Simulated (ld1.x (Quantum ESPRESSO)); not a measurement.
**Pseudopotential generation for Dy: PAW, LDA (PW92)**

Task: generate the file, and judge it by its errors in other configurations, its logarithmic derivatives, its ghosts and its cutoff.

Method: ld1.x (Quantum ESPRESSO) 7.5, LDA (PW92), scalar-relativistic.

### Step 1. The design

Typed settings, in words:

```json
{
 "element": "dysprosium (Dy, Z = 66)",
 "type": "PAW",
 "frozen core": "[Kr] 4d10",
 "valence charge": "20",
 "reference configuration": "4f10 5s2 5p6 5d0 6s2 6p0",
 "partial waves": "5s (bound): rcut 1.70, rcutus 1.75 bohr; 6s (bound): rcut 1.70, rcutus 1.75 bohr; 5p (bound): rcut 2.05, rcutus 2.30 bohr; 6p (bound, empty): rcut 2.05, rcutus 2.30 bohr; 5d (bound, empty): rcut 3.30, rcutus 4.05 bohr; 5d channel at 0.6 Ry: rcut 3.30, rcutus 4.05 bohr; 4f (bound): rcut 0.90, rcutus 0.95 bohr; 4f channel at 1.9 Ry: rcut 0.90, rcutus 0.95 bohr",
 "local potential": "all-electron potential smoothed inside 3.25 bohr (lloc = -1)",
 "core correction": "a·sin(br)/r model core, default radius (core density twice the valence density)",
 "augmentation charge": "BESSEL, radius 0.95 bohr"
}
```

The outer shells as boxes (Hund's rule for the drawing; the calculation is spin-unpolarised):

```
[Kr] core
4d [↑↓][↑↓][↑↓][↑↓][↑↓]
4f [↑↓][↑↓][↑↓][↑ ][↑ ][↑ ][↑ ]
5s [↑↓]
5p [↑↓][↑↓][↑↓]
5d [  ][  ][  ][  ][  ]
6s [↑↓]
6p [  ][  ][  ]
```

An earlier all-electron run gives the scale for the radii.

All-electron outer shells of the reference configuration (LDA (PW92), scalar-relativistic, ld1.x):

```json
{"shell": "4p", "level (eV)": "-290.99", "outermost node (bohr)": "0.28", "outermost maximum (bohr)": "0.51"}
{"shell": "4d", "level (eV)": "-152.87", "outermost node (bohr)": "0.26", "outermost maximum (bohr)": "0.53"}
{"shell": "5s", "level (eV)": "-49.07", "outermost node (bohr)": "0.63", "outermost maximum (bohr)": "1.16"}
{"shell": "5p", "level (eV)": "-25.48", "outermost node (bohr)": "0.67", "outermost maximum (bohr)": "1.33"}
{"shell": "6s", "level (eV)": "-3.90", "outermost node (bohr)": "1.57", "outermost maximum (bohr)": "3.40"}
{"shell": "4f", "level (eV)": "-3.32", "outermost node (bohr)": "–", "outermost maximum (bohr)": "0.54"}
{"shell": "5d", "level (eV)": "-1.33", "outermost node (bohr)": "0.76", "outermost maximum (bohr)": "2.14"}
{"shell": "6p", "level (eV)": "-1.21", "outermost node (bohr)": "1.92", "outermost maximum (bohr)": "4.76"}
```

### Step 2. Generating the potential

Dy.in

```
 &input
   title='Dy', zed=66., rel=1, dft='PW', iswitch=3,
   config='[Xe] 4f10 5d0 6s2 6p0',
   nld=4, rlderiv=4.40, eminld=-6.0, emaxld=5.0, deld=0.02
 /
 &inputp
   pseudotype=3, lpaw=.true., tm=.true., lloc=-1, rcloc=3.25,
   nlcc=.true.,
   which_augfun='BESSEL', rmatch_augfun=0.95,
   file_pseudopw='Dy.UPF', file_wfcaegen='ae.wfc', file_wfcncgen='nc.wfc', file_beta='beta', file_chi='chi', file_wfcusgen='us.wfc'
 /
8
5S  1  0   2.00   0.00  1.70  1.75  0.0
6S  2  0   2.00   0.00  1.70  1.75  0.0
5P  2  1   6.00   0.00  2.05  2.30  0.0
6P  3  1   0.00   0.00  2.05  2.30  0.0
5D  3  2   0.00   0.00  3.30  4.05  0.0
5D  3  2   0.00   0.60  3.30  4.05  0.0
4F  4  3  10.00   0.00  0.90  0.95  0.0
4F  4  3   0.00   1.90  0.90  0.95  0.0
 &test
   configts(1)='4f10 5s2 5p6 5d0 6s2 6p0'
 /
```

Command:

```bash
$ ld1.x < Dy.in > Dy.out
```

What the program wrote to Dy.out (without the banner and most projector matrices):

```text
     Program LD1 v.7.5
     --------------------------- All-electron run ----------------------------

     Dy
     scalar relativistic calculation

     atomic number is 66.00
     dft =PW   lsd =0 sic =0 latt =0  beta=0.20 tr2=1.0E-14
     Exchange-correlation= PW
                           (   1   4   0   0   0   0   0)
     mesh =1265 r(mesh) = 100.51885 a.u. xmin = -7.00 dx = 0.01250
     1 Ry =  13.60569312 eV, c = 137.03599908

     n l     nl                  e(Ry)          e(Ha)          e(eV)
     1 0     1S 1( 2.00)     -3940.5108     -1970.2554    -53613.3811
     2 0     2S 1( 2.00)      -656.2677      -328.1338     -8928.9766
     2 1     2P 1( 6.00)      -582.5307      -291.2654     -7925.7346
     3 0     3S 1( 2.00)      -146.0383       -73.0192     -1986.9525
     3 1     3P 1( 6.00)      -123.4043       -61.7022     -1679.0012
     4 0     4S 1( 2.00)       -28.8429       -14.4215      -392.4281
     4 1     4P 1( 6.00)       -21.3877       -10.6939      -290.9949
     3 2     3D 1(10.00)       -94.2435       -47.1218     -1282.2484
     5 0     5S 1( 2.00)        -3.6064        -1.8032       -49.0679
     5 1     5P 1( 6.00)        -1.8726        -0.9363       -25.4775
     4 2     4D 1(10.00)       -11.2357        -5.6179      -152.8701
     4 3     4F 1(10.00)        -0.2441        -0.1221        -3.3217
     5 2     5D 1( 0.00)        -0.0981        -0.0490        -1.3345
     6 0     6S 1( 2.00)        -0.2863        -0.1432        -3.8958
     6 1     6P 1( 0.00)        -0.0888        -0.0444        -1.2077

     final scf error:  6.4E-15 reached in  30 iterations

     Etot =  -24298.709171 Ry,  -12149.354586 Ha, -330600.780272 eV

     Ekin =   26211.178094 Ry,   13105.589047 Ha,  356621.245542 eV
     Encl =  -59481.747355 Ry,  -29740.873677 Ha, -809290.400931 eV
     Eh   =    9482.026517 Ry,    4741.013259 Ha,  129009.542978 eV
     Exc  =    -510.166428 Ry,    -255.083214 Ha,   -6941.167861 eV

     normalization and overlap integrals

     s(1S/1S) =  1.000000  <r> =   0.0211  <r2> =    0.0006  r(max) =   0.0134
     s(2S/2S) =  1.000000  <r> =   0.0898  <r2> =    0.0095  r(max) =   0.0760
     s(2P/2P) =  1.000000  <r> =   0.0795  <r2> =    0.0077  r(max) =   0.0614
     s(3S/3S) =  1.000000  <r> =   0.2348  <r2> =    0.0630  r(max) =   0.2145
     s(3P/3P) =  1.000000  <r> =   0.2336  <r2> =    0.0632  r(max) =   0.2118
     s(4S/4S) =  1.000000  <r> =   0.5302  <r2> =    0.3174  r(max) =   0.4955
     s(4P/4P) =  1.000000  <r> =   0.5619  <r2> =    0.3594  r(max) =   0.5145
     s(3D/3D) =  1.000000  <r> =   0.2122  <r2> =    0.0529  r(max) =   0.1734
     s(5S/5S) =  1.000000  <r> =   1.3004  <r2> =    1.9069  r(max) =   1.1593
     s(5P/5P) =  1.000000  <r> =   1.5485  <r2> =    2.7386  r(max) =   1.3302
     s(4D/4D) =  1.000000  <r> =   0.6101  <r2> =    0.4323  r(max) =   0.5341
     s(4F/4F) =  1.000001  <r> =   0.8812  <r2> =    1.0914  r(max) =   0.5408
     s(5D/5D) =  1.000000  <r> =   3.4152  <r2> =   15.0001  r(max) =   2.1390
     s(6S/6S) =  1.000000  <r> =   4.0568  <r2> =   18.7713  r(max) =   3.3968
     s(6P/6P) =  1.000000  <r> =   5.8278  <r2> =   39.2004  r(max) =   4.7605

     ------------------------ End of All-electron run ------------------------

     --------------------- Generating PAW atomic setup --------------------

      Generating local potential from pseudized AE potential:
      Matching radius rcloc =   3.2500

      Local pseudo, rcloc= 3.272 Estimated cut-off energy=     2.26 Ry

      Computing core charge for nlcc:

       r > 0.75 : true rho core
       r < 0.75 : rho core = a sin(br)/r    a=  53.82  b=   3.48

      Integrated core pseudo-charge :  15.86
      Wfc-us  5S rcutus= 1.751  Estimated cut-off energy=    17.07 Ry
      Wfc-us  6S rcutus= 1.751  Estimated cut-off energy=    31.16 Ry
      Wfc-us  5P rcutus= 2.306  Estimated cut-off energy=    15.84 Ry
      Wfc-us  6P rcutus= 2.306  Estimated cut-off energy=    28.64 Ry
      Wfc-us  5D rcutus= 4.097  Estimated cut-off energy=     6.85 Ry
      Wfc-us  5D rcutus= 4.097  Estimated cut-off energy=    12.96 Ry
      Wfc-us  4F rcutus= 0.961  Estimated cut-off energy=   169.63 Ry
      Wfc-us  4F rcutus= 0.961  Estimated cut-off energy=   186.90 Ry

     Required augmentation: BESSEL   radius:    0.950000
     Suggested rho cutoff for augmentation: 167.36 Ry

     Estimated PAW energy = -761.383939 Ryd

     The PAW screened D coefficients
    -1.77426    -0.33590     0.00000     0.00000     0.00000     0.00000
     0.00000     0.00000
    -0.33590    -0.13105     0.00000     0.00000     0.00000     0.00000
     0.00000     0.00000
     0.00000     0.00000    -1.98312    -0.42769     0.00000     0.00000
     0.00000     0.00000
     0.00000     0.00000    -0.42769    -0.20787     0.00000     0.00000
     0.00000     0.00000
     0.00000     0.00000     0.00000     0.00000    -0.16719    -0.10984
     0.00000     0.00000
     0.00000     0.00000     0.00000     0.00000    -0.10984    -1.00664
     0.00000     0.00000
     0.00000     0.00000     0.00000     0.00000     0.00000     0.00000
   -13.55131    -6.86508
     0.00000     0.00000     0.00000     0.00000     0.00000     0.00000
    -6.86508    -4.55195

     The PAW descreened D coefficients (US)
    -6.02286    -1.50725     0.00000     0.00000     0.00000     0.00000
     0.00000     0.00000
    -1.50725    -0.46600     0.00000     0.00000     0.00000     0.00000
     0.00000     0.00000
     0.00000     0.00000    -1.58627    -1.14797     0.00000     0.00000
     0.00000     0.00000
     0.00000     0.00000    -1.14797    -0.60101     0.00000     0.00000
     0.00000     0.00000
     0.00000     0.00000     0.00000     0.00000     4.62060    -2.23605
     0.00000     0.00000
     0.00000     0.00000     0.00000     0.00000    -2.23605   -10.38857
     0.00000     0.00000
     0.00000     0.00000     0.00000     0.00000     0.00000     0.00000
   -13.12455    -6.57318
     0.00000     0.00000     0.00000     0.00000     0.00000     0.00000
    -6.57318    -4.34619

     ------------------- End of pseudopotential generation -------------------

     [... the all-electron block is printed once more ...]


     Computing logarithmic derivative in   4.38906
     Computing logarithmic derivative in   4.38906
     Computing the partial wave expansion
     R is outside the sphere for l=    0 j= 0.00
     R is outside the sphere for l=    0 j= 0.00
     R is outside the sphere for l=    1 j= 0.00
     R is outside the sphere for l=    1 j= 0.00
     R is outside the sphere for l=    2 j= 0.00
     R is outside the sphere for l=    2 j= 0.00
     R is outside the sphere for l=    3 j= 0.00
     R is outside the sphere for l=    3 j= 0.00

     ---------------------- Testing the pseudopotential ----------------------

     Dy
     scalar relativistic calculation

     atomic number is 66.00   valence charge is 20.00
     dft = SLA  PW   NOGX NOGC   lsd =0 sic =0 latt =0  beta=0.20 tr2=1.0E-14
     mesh =1265 r(mesh) = 100.51885 xmin = -7.00 dx = 0.01250

     n l     nl             e AE (Ry)        e PS (Ry)    De AE-PS (Ry)
     4 3     4F   1(10.00)       -0.24414       -0.24424        0.00011
     1 0     5S   1( 2.00)       -3.60642       -3.60652        0.00010
     2 1     5P   1( 6.00)       -1.87256       -1.87264        0.00008
     3 2     5D   1( 0.00)       -0.09808       -0.09812        0.00004
     2 0     6S   1( 2.00)       -0.28634       -0.28637        0.00004
     3 1     6P   1( 0.00)       -0.08876       -0.08879        0.00003

     eps = 2.7E-15  iter = 15

     Etot =  -24298.709171 Ry,  -12149.354586 Ha, -330600.780272 eV
     Etotps =  -761.383943 Ry,    -380.691972 Ha,  -10359.156284 eV

     Ekin =     564.079863 Ry,     282.039932 Ha,    7674.697513 eV
     Encl =   -1099.110686 Ry,    -549.555343 Ha,  -14954.162698 eV
     Ehrt =     283.813136 Ry,     141.906568 Ha,    3861.474428 eV
     Ecxc =    -510.166256 Ry,    -255.083128 Ha,   -6941.165527 eV
     (Ecc =     -43.850914 Ry,     -21.925457 Ha,    -596.622079 eV)

     ---------------------- End of pseudopotential test ----------------------
```

Wall time 2 s (1 thread of Neoverse-V1, shared host). This counts the later configuration tests of the new file too.

Partial waves on a coarse radial grid (AE all-electron, PS pseudo):

```csv
r (bohr),6s AE,6s PS,6p AE,6p PS
0.202,-0.0918,-0.1581,-0.0582,-0.0289
0.405,0.1535,-0.2844,0.0990,-0.1042
0.607,0.0076,-0.3549,0.0364,-0.1948
0.810,-0.1888,-0.3619,-0.0899,-0.2662
1.012,-0.2537,-0.3113,-0.1650,-0.2926
1.215,-0.2058,-0.2174,-0.1796,-0.2682
1.418,-0.0976,-0.0980,-0.1512,-0.2046
1.620,0.0304,0.0305,-0.0983,-0.1231
1.822,0.1552,0.1552,-0.0340,-0.0413
2.025,0.2659,0.2659,0.0336,0.0328
2.228,0.3573,0.3573,0.0993,0.0993
2.430,0.4287,0.4287,0.1601,0.1601
2.632,0.4819,0.4819,0.2151,0.2151
2.835,0.5191,0.5191,0.2640,0.2640
3.037,0.5426,0.5426,0.3063,0.3063
3.240,0.5545,0.5545,0.3426,0.3426
3.442,0.5571,0.5571,0.3728,0.3728
3.645,0.5520,0.5520,0.3976,0.3976
3.847,0.5410,0.5410,0.4172,0.4172
4.050,0.5252,0.5252,0.4322,0.4322
4.252,0.5059,0.5059,0.4429,0.4429
4.455,0.4839,0.4839,0.4498,0.4498
4.658,0.4602,0.4602,0.4533,0.4533
4.860,0.4355,0.4355,0.4537,0.4537
5.062,0.4102,0.4102,0.4515,0.4515
5.265,0.3847,0.3847,0.4470,0.4470
```

### Step 3. Configuration tests

Dy.test.in

```
 &input
   title='Dy', zed=66., rel=1, dft='PW', iswitch=2,
   config='[Xe] 4f10 5d0 6s2 6p0'
 /
 &test
   file_pseudo='Dy.UPF', nconf=10,
   configts(1)='4f10 5s2 5p6 5d0 6s2 6p0',
   configts(2)='4f10 5s2 5p6 5d0 6s1 6p0',
   configts(3)='4f10 5s2 5p6 5d0 6s0 6p0',
   configts(4)='4f9 5s2 5p6 5d0 6s0 6p0',
   configts(5)='4f10 5s2 5p6 5d0 6s1.5 6p0',
   configts(6)='4f9 5s2 5p6 5d1 6s2 6p0',
   configts(7)='4f10 5s2 5p6 5d1 6s1 6p0',
   configts(8)='4f8 5s2 5p6 5d0 6s0 6p0',
   configts(9)='4f10 5s2 5p6 5d0 6s2 6p0', lsdts(9)=1,
   configts(10)='4f10 5s2 5p6 5d0 6s1 6p0', lsdts(10)=1
 /
```

Command:

```bash
$ ld1.x < Dy.test.in > Dy.test.out
```

Dy.test.out, the pseudopotential blocks, each with the warnings that came before it:

```text
     ---------------------- Testing the pseudopotential ----------------------

     Dy
     scalar relativistic calculation

     atomic number is 66.00   valence charge is 20.00
     dft =SLA  PW   NOGX NOGC   lsd =0 sic =0 latt =0  beta=0.20 tr2=1.0E-14
     mesh =1265 r(mesh) = 100.51885 xmin = -7.00 dx = 0.01250

     n l     nl             e AE (Ry)        e PS (Ry)    De AE-PS (Ry)
     4 3     4F   1(10.00)       -0.24414       -0.24424        0.00011
     1 0     5S   1( 2.00)       -3.60642       -3.60652        0.00010
     2 1     5P   1( 6.00)       -1.87256       -1.87264        0.00008
     3 2     5D   1( 0.00)       -0.09808       -0.09812        0.00004
     2 0     6S   1( 2.00)       -0.28634       -0.28637        0.00004
     3 1     6P   1( 0.00)       -0.08876       -0.08879        0.00003

     eps = 1.1E-15  iter = 12

     Etot =  -24298.709171 Ry,  -12149.354586 Ha, -330600.780272 eV
     Etotps =  -761.383947 Ry,    -380.691973 Ha,  -10359.156327 eV

     Ekin =     564.079860 Ry,     282.039930 Ha,    7674.697465 eV
     Encl =   -1099.110686 Ry,    -549.555343 Ha,  -14954.162705 eV
     Ehrt =     283.813137 Ry,     141.906568 Ha,    3861.474440 eV
     Ecxc =    -510.166256 Ry,    -255.083128 Ha,   -6941.165527 eV
     (Ecc =     -43.850914 Ry,     -21.925457 Ha,    -596.622079 eV)

     ---------------------- End of pseudopotential test ----------------------

     ---------------------- Testing the pseudopotential ----------------------

     Dy
     [...]
     n l     nl             e AE (Ry)        e PS (Ry)    De AE-PS (Ry)
     4 3     4F   1(10.00)       -0.72287       -0.72344        0.00057
     1 0     5S   1( 2.00)       -4.09015       -4.08985       -0.00031
     2 1     5P   1( 6.00)       -2.35459       -2.35508        0.00049
     3 2     5D   1( 0.00)       -0.52393       -0.52490        0.00098
     2 0     6S   1( 1.00)       -0.66979       -0.66977       -0.00002
     3 1     6P   1( 0.00)       -0.40913       -0.40898       -0.00015

     eps = 6.4E-15  iter = 15

     Etot =  -24298.235334 Ry,  -12149.117667 Ha, -330594.333387 eV
     Etotps =  -760.909918 Ry,    -380.454959 Ha,  -10352.706844 eV
     dEtot_ae =       0.473837 Ry
     dEtot_ps =       0.474028 Ry,   Delta E=      -0.000191 Ry

     [...]
     ---------------------- End of pseudopotential test ----------------------

     Warning: n=1, l=0 expected 0 nodes, found 1
     Warning: n=4, l=3 expected 0 nodes, found 1
     ---------------------- Testing the pseudopotential ----------------------

     Dy
     [...]
     n l     nl             e AE (Ry)        e PS (Ry)    De AE-PS (Ry)
     4 3     4F   1(10.00)       -1.27774       -1.27942        0.00168
     1 0     5S   1( 2.00)       -4.65201       -4.65123       -0.00078
     2 1     5P   1( 6.00)       -2.91201       -2.91337        0.00136
     3 2     5D   1( 0.00)       -1.00943       -1.01109        0.00167
     2 0     6S   1( 0.00)       -1.06709       -1.06695       -0.00014
     3 1     6P   1( 0.00)       -0.73419       -0.73340       -0.00079

     eps = 1.9E-15  iter = 15

     Etot =  -24297.362849 Ry,  -12148.681425 Ha, -330582.462622 eV
     Etotps =  -760.037167 Ry,    -380.018584 Ha,  -10340.832460 eV
     dEtot_ae =       1.346322 Ry
     dEtot_ps =       1.346779 Ry,   Delta E=      -0.000457 Ry

     [...]
     ---------------------- End of pseudopotential test ----------------------
```

7 tests gave no usable energy difference (4f9 5s2 5p6 5d0 6s0 6p0; 4f10 5s2 5p6 5d0 6s1.5 6p0; 4f9 5s2 5p6 5d1 6s2 6p0; 4f10 5s2 5p6 5d1 6s1 6p0; others); the test run stopped with "negative rho".

Excitation and ionisation energies from 4f10 5s2 5p6 5d0 6s2 6p0, with the error of the potential. A star marks tests that logged a warning.

```tsv
valence configuration	charge	ΔE all-electron (eV)	error AE − PS (meV)
4f10 5s2 5p6 5d0 6s1 6p0	+1	6.447	-2.6
4f10 5s2 5p6 5d0 6s0 6p0 *	+2	18.318	-6.2
```

### Step 4. Logarithmic derivatives

Taken from the files of the generation run. The phase is arctan(r·u′/u) with u = r·R, unwrapped, with energies in Ry. A pole is an energy at which the radial function vanishes at the test radius. The pseudo phase is shifted by a multiple of π to meet the all-electron one at the reference energy. Levels narrower than the energy grid can be missing from the poles. The last column is the largest difference on the grid between −1 and +1 Ry.

```tsv
channel	radius (bohr)	reference (Ry)	poles AE	poles PS	window around the reference with phases within 0.05 rad (Ry)	largest difference near zero (rad)
s	4.39	-0.29	-3.61, 0.20, 3.14	-3.61, 0.20, 3.10	below 4.5	0.001
p	4.39	-0.09	-1.87, 0.82, 3.98	-1.87, 0.82, 4.01	below 2.2	0.000
d	4.39	-0.10	0.08, 2.07	0.08, 1.77	below 0.9	0.008
f	4.39	-0.24	-0.25, 1.57, 4.07	-0.25, 1.57, 4.14	below 2.7	0.006
```

Phases (rad) along the scan:

```csv
E (Ry),d AE,d PS,s AE,s PS
-6.00,1.477,1.477,1.474,1.474
-5.48,1.473,1.473,1.470,1.470
-4.96,1.468,1.468,1.464,1.464
-4.44,1.462,1.461,1.457,1.457
-3.92,1.455,1.454,1.449,1.449
-3.40,1.446,1.445,-1.702,-1.702
-2.88,1.435,1.434,-1.716,-1.716
-2.36,1.421,1.419,-1.735,-1.735
-1.84,1.400,1.398,-1.764,-1.764
-1.32,1.367,1.365,-1.817,-1.817
-0.80,1.300,1.298,-1.973,-1.973
-0.28,0.931,0.927,-3.946,-3.946
0.24,-1.728,-1.730,-4.728,-4.728
0.76,-2.439,-2.446,-4.906,-4.907
1.28,-4.421,-4.473,-5.380,-5.391
1.80,-4.657,-4.722,-7.435,-7.447
2.32,-4.755,-4.899,-7.731,-7.736
2.84,-4.856,-5.824,-7.821,-7.825
3.36,-5.185,-7.532,-7.876,-7.882
3.88,-7.417,-7.713,-7.929,-7.941
4.40,-7.724,-7.777,-8.014,-8.052
4.92,-7.805,-7.812,-8.329,-8.847
```

### Step 5. Cutoff and ghost test in a Bessel basis

A separate test, outside the generator: the pseudo-atom's Hamiltonian at the reference potential is diagonalised in spherical Bessel functions j_l(qr) that vanish at 20 bohr, with q² up to the cutoff.

All-electron valence levels (Ry): 5s -3.6064, 6s -0.2863, 5p -1.8726, 6p -0.0888, 5d -0.0981, 4f -0.2441. The lowest levels of each channel (Ry) by cutoff; the last column sums, over occupied levels, occupation times the distance from the level at 400 Ry. A positive value at high cutoff is not a bound level.

```csv
cutoff (Ry),s #1,s #2,p #1,p #2,d #1,f #1,Σ f·Δε (mRy)
8,-3.5067,-0.2760,-1.8239,-0.0740,-0.0980,0.0975,3929.6
25,-3.6063,-0.2863,-1.8725,-0.0887,-0.0981,0.0975,3418.4
50,-3.6064,-0.2863,-1.8726,-0.0887,-0.0981,0.0975,3417.2
100,-3.6065,-0.2863,-1.8726,-0.0887,-0.0981,-0.0645,1796.6
180,-3.6065,-0.2863,-1.8726,-0.0887,-0.0981,-0.2414,27.9
230,-3.6065,-0.2863,-1.8726,-0.0887,-0.0981,-0.2438,4.3
400,-3.6065,-0.2863,-1.8726,-0.0887,-0.0981,-0.2442,0.0
```

The sum stays within 10 mRy from 230 Ry and within 1 mRy only somewhere over 300 Ry. The sum leaves out empty levels, which can need more. Ghost test: no level below the all-electron spectrum of its channel (s, p, d, f tested).

### Step 6. Summary of results

| quantity | value |
| --- | --- |
| cutoffs for 10 and 1 mRy, occupied levels | 230 Ry and over 300 Ry |
| bound ghosts | none found |
| largest test error (AE − PS) | -6.2 meV, for 4f10 5s2 5p6 5d0 6s0 6p0 (this test logged a warning) (7 tests unsolved) |
| largest phase difference near zero energy, channels read | 0.008 rad |
| lowest eigenvalue of the overlap (Bessel basis) | 0.139 (p) |

**Reading.** The worst unpolarised test, 4f10 5s2 5p6 5d0 6s0 6p0, is off by 6.2 meV on 18.3 eV; by total energies transferability rates as good where solved. The test run broke off, so later configurations gave nothing; the verdict rests on few tests. By its cutoff, 230 Ry for the looser tolerance, it is very hard. The tighter tolerance needs over 300 Ry, and converged work needs a cutoff nearer that. The slowest occupied level is 4f: taken alone it needs 230 Ry to come within 1 mRy, against 18 Ry for 5s. It is free of bound ghosts as far as tested. These are tests on the free atom; a crystal test is still owed.
